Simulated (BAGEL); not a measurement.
**C2HClF4 (1,1,1,2-tetrafluorochloroethane) at HF/3-21G (density fitting with cc-pvqz-jkfit)**

Aim: the vertical ionisation energy of C2HClF4 (1,1,1,2-tetrafluorochloroethane) at HF/3-21G (density fitting with cc-pvqz-jkfit), from 2 runs. 

Program for the calculation: BAGEL 1.2.2.

4 further runs of the same task are left out: 1 that didn't finish, 3 set aside as unsound or not needed. Runs told in other sessions of the task aren't counted.

### Step 1. The molecule

The species is C2HClF4 (8 atoms), meant as a singlet with charge 0. SMILES: `FC(Cl)C(F)(F)F`. Geometry: relaxed at PBE0-D4/def2-TZVP.

Bond lengths: F1–C2 1.349 Å, C2–Cl3 1.755 Å, C2–C4 1.533 Å, C4–F5 1.330 Å, C4–F6 1.325 Å, C4–F7 1.333 Å, C2–H8 1.091 Å. Some angles: F1–C2–Cl3 110.5°, F1–C2–C4 108.4°, Cl3–C2–C4 110.8°, C2–C4–F5 110.2°, C2–C4–F6 112.1°, C2–C4–F7 108.9°, F5–C4–F6 109.0°, F5–C4–F7 108.2°, F6–C4–F7 108.4°, F1–C2–H8 109.6°.

### Step 2. The energy at HF/3-21G (density fitting with cc-pvqz-jkfit)

input.json

```json
{ "bagel" : [

{
  "title" : "molecule",
  "basis" : "3-21g",
  "df_basis" : "cc-pvqz-jkfit",
  "angstrom" : true,
  "geometry" : [
    { "atom" : "F", "xyz" : [      -1.009760,      -0.997300,       1.034070 ] },
    { "atom" : "C", "xyz" : [      -0.026700,      -0.752310,       0.143750 ] },
    { "atom" : "Cl", "xyz" : [       1.532940,      -1.198140,       0.813200 ] },
    { "atom" : "C", "xyz" : [      -0.058240,       0.737850,      -0.214790 ] },
    { "atom" : "F", "xyz" : [       0.860470,       1.007860,      -1.137810 ] },
    { "atom" : "F", "xyz" : [       0.152480,       1.509050,       0.841250 ] },
    { "atom" : "F", "xyz" : [      -1.256040,       1.034230,      -0.720280 ] },
    { "atom" : "H", "xyz" : [      -0.195140,      -1.341240,      -0.759390 ] }
  ]
},

{
  "title" : "hf"
},

{
  "title" : "print",
  "file" : "orbitals.molden",
  "orbitals" : true
}

]}
```

The run is started by

```sh
BAGEL_NUM_THREADS=1 BAGEL input.json > input.out
```

The program printed:

```text
* using 1 threads per process

  ===============================================================
  ===============================================================

  *** Geometry ***

  { "atom" : "F", "xyz" : [     -1.908170,     -1.884624,      1.954109 ] },
  { "atom" : "C", "xyz" : [     -0.050456,     -1.421660,      0.271648 ] },
  { "atom" : "Cl", "xyz" : [      2.896837,     -2.264156,      1.536725 ] },
  { "atom" : "C", "xyz" : [     -0.110058,      1.394334,     -0.405894 ] },
  { "atom" : "F", "xyz" : [      1.626053,      1.904579,     -2.150149 ] },
  { "atom" : "F", "xyz" : [      0.288145,      2.851691,      1.589732 ] },
  { "atom" : "F", "xyz" : [     -2.373572,      1.954411,     -1.361132 ] },
  { "atom" : "H", "xyz" : [     -0.368761,     -2.534576,     -1.435039 ] },

  Number of auxiliary basis functions:      835

  Since a DF basis is specified, we compute 2- and 3-index integrals:
    o Being stored without compression. Storage requirement is 0.032 GB

  Number of basis functions:       69
  Number of electrons      :       66

    * METHOD: MOLECULE                             0.73

  *** RHF ***

  === Nuclear Repulsion ===
   422.2686495358

      * DIIS with orbital gradients will be used.

  === RHF iteration (3-21g) ===
      0       -928.49800039          0.02748285           0.17
      1       -928.69182145          0.01740371           0.17
      2       -928.78509490          0.00130859           0.17
      3       -928.78658375          0.00027415           0.17
      4       -928.78664626          0.00011382           0.17
      5       -928.78665445          0.00002421           0.17
      6       -928.78665494          0.00000547           0.16
      7       -928.78665496          0.00000139           0.17
      8       -928.78665497          0.00000041           0.16
      9       -928.78665497          0.00000017           0.16
     10       -928.78665497          0.00000005           0.17
     11       -928.78665497          0.00000002           0.17
     12       -928.78665497          0.00000001           0.17
    * SCF iteration converged.

    * Permanent dipole moment:
           (    0.030446,     0.456121,     0.570339) a.u.

    * METHOD: HF                                   2.47

    * METHOD: PRINT                                0.01

  ===============================================================
```

It took 3.6 s on 1 thread of Arm Neoverse V1, shared host; peak memory 0.16 GiB.

### Step 3. The doublet cation

hf.json

```json
{ "bagel": [

{
  "title": "molecule",
  "basis": "3-21g",
  "df_basis": "cc-pvqz-jkfit",
  "angstrom": true,
  "geometry": [
    { "atom": "F", "xyz": [      -1.009760,      -0.997300,       1.034070 ] },
    { "atom": "C", "xyz": [      -0.026700,      -0.752310,       0.143750 ] },
    { "atom": "Cl", "xyz": [       1.532940,      -1.198140,       0.813200 ] },
    { "atom": "C", "xyz": [      -0.058240,       0.737850,      -0.214790 ] },
    { "atom": "F", "xyz": [       0.860470,       1.007860,      -1.137810 ] },
    { "atom": "F", "xyz": [       0.152480,       1.509050,       0.841250 ] },
    { "atom": "F", "xyz": [      -1.256040,       1.034230,      -0.720280 ] },
    { "atom": "H", "xyz": [      -0.195140,      -1.341240,      -0.759390 ] }
  ]
},

{
  "title": "uhf",
  "charge": 1,
  "nopen": 1
},

{
  "title": "print",
  "file": "orbitals.molden",
  "orbitals": true
}

]}
```

The run is started by

```sh
BAGEL_NUM_THREADS=1 BAGEL hf.json > hf.out
```

The program printed:

```text
* using 1 threads per process

  ===============================================================
  ===============================================================

  *** Geometry ***

  { "atom" : "F", "xyz" : [     -1.908170,     -1.884624,      1.954109 ] },
  { "atom" : "C", "xyz" : [     -0.050456,     -1.421660,      0.271648 ] },
  { "atom" : "Cl", "xyz" : [      2.896837,     -2.264156,      1.536725 ] },
  { "atom" : "C", "xyz" : [     -0.110058,      1.394334,     -0.405894 ] },
  { "atom" : "F", "xyz" : [      1.626053,      1.904579,     -2.150149 ] },
  { "atom" : "F", "xyz" : [      0.288145,      2.851691,      1.589732 ] },
  { "atom" : "F", "xyz" : [     -2.373572,      1.954411,     -1.361132 ] },
  { "atom" : "H", "xyz" : [     -0.368761,     -2.534576,     -1.435039 ] },

  Number of auxiliary basis functions:      835

  Since a DF basis is specified, we compute 2- and 3-index integrals:
    o Being stored without compression. Storage requirement is 0.032 GB

  Number of basis functions:       69
  Number of electrons      :       66

    * METHOD: MOLECULE                             0.73

  *** Open-shell HF ***

  === Nuclear Repulsion ===
   422.2686495358

      * DIIS with orbital gradients will be used.

  === UHF iteration (3-21g) ===
      0       -927.91201704          0.06182716           0.33
      1       -928.14735200          0.04592755           0.33
      2       -928.25364937          0.03001598           0.33
      3       -928.33179041          0.00305128           0.32
      4       -928.34167209          0.00212793           0.32
      5       -928.34787315          0.00088854           0.33
      6       -928.34869522          0.00037059           0.32
      7       -928.34879042          0.00015134           0.31
      8       -928.34881361          0.00011075           0.32
      9       -928.34883034          0.00008575           0.31
[... 29 lines of this table left out ...]
     39       -928.34897918          0.00000001           0.32
     40       -928.34897918          0.00000001           0.31
     41       -928.34897918          0.00000001           0.31
     42       -928.34897918          0.00000001           0.32
    * SCF iteration converged.

    * S^2 (UHF) is 0.7541

    * Permanent dipole moment:
           (   -1.506084,     2.289587,    -0.144428) a.u.

    * METHOD: UHF                                 13.85

    * METHOD: PRINT                                0.01

  ===============================================================
```

Wall time 15 s (1 thread of Arm Neoverse V1, shared host); peak memory 0.16 GiB.

### Step 4. What came out

At HF/3-21G (density fitting with cc-pvqz-jkfit):

| quantity | value |
| --- | --- |
| singlet C2HClF4: total energy | -928.78665 Eh |
| singlet C2HClF4: dipole moment | 1.86 D |
| singlet C2HClF4: HOMO energy | -13.27 eV |
| singlet C2HClF4: LUMO energy | 4.51 eV |
| singlet C2HClF4: HOMO–LUMO gap | 17.78 eV |
| doublet cation: total energy | -928.34898 Eh |
| doublet cation: ⟨S²⟩ | 0.754 |
| vertical ionisation energy (to the doublet cation) | 11.910 eV |

In words: Removing an electron at fixed nuclei costs 11.91 eV (275 kcal/mol). −ε(HOMO) before ionisation, 13.27 eV, is 1.36 eV above this ionisation energy.
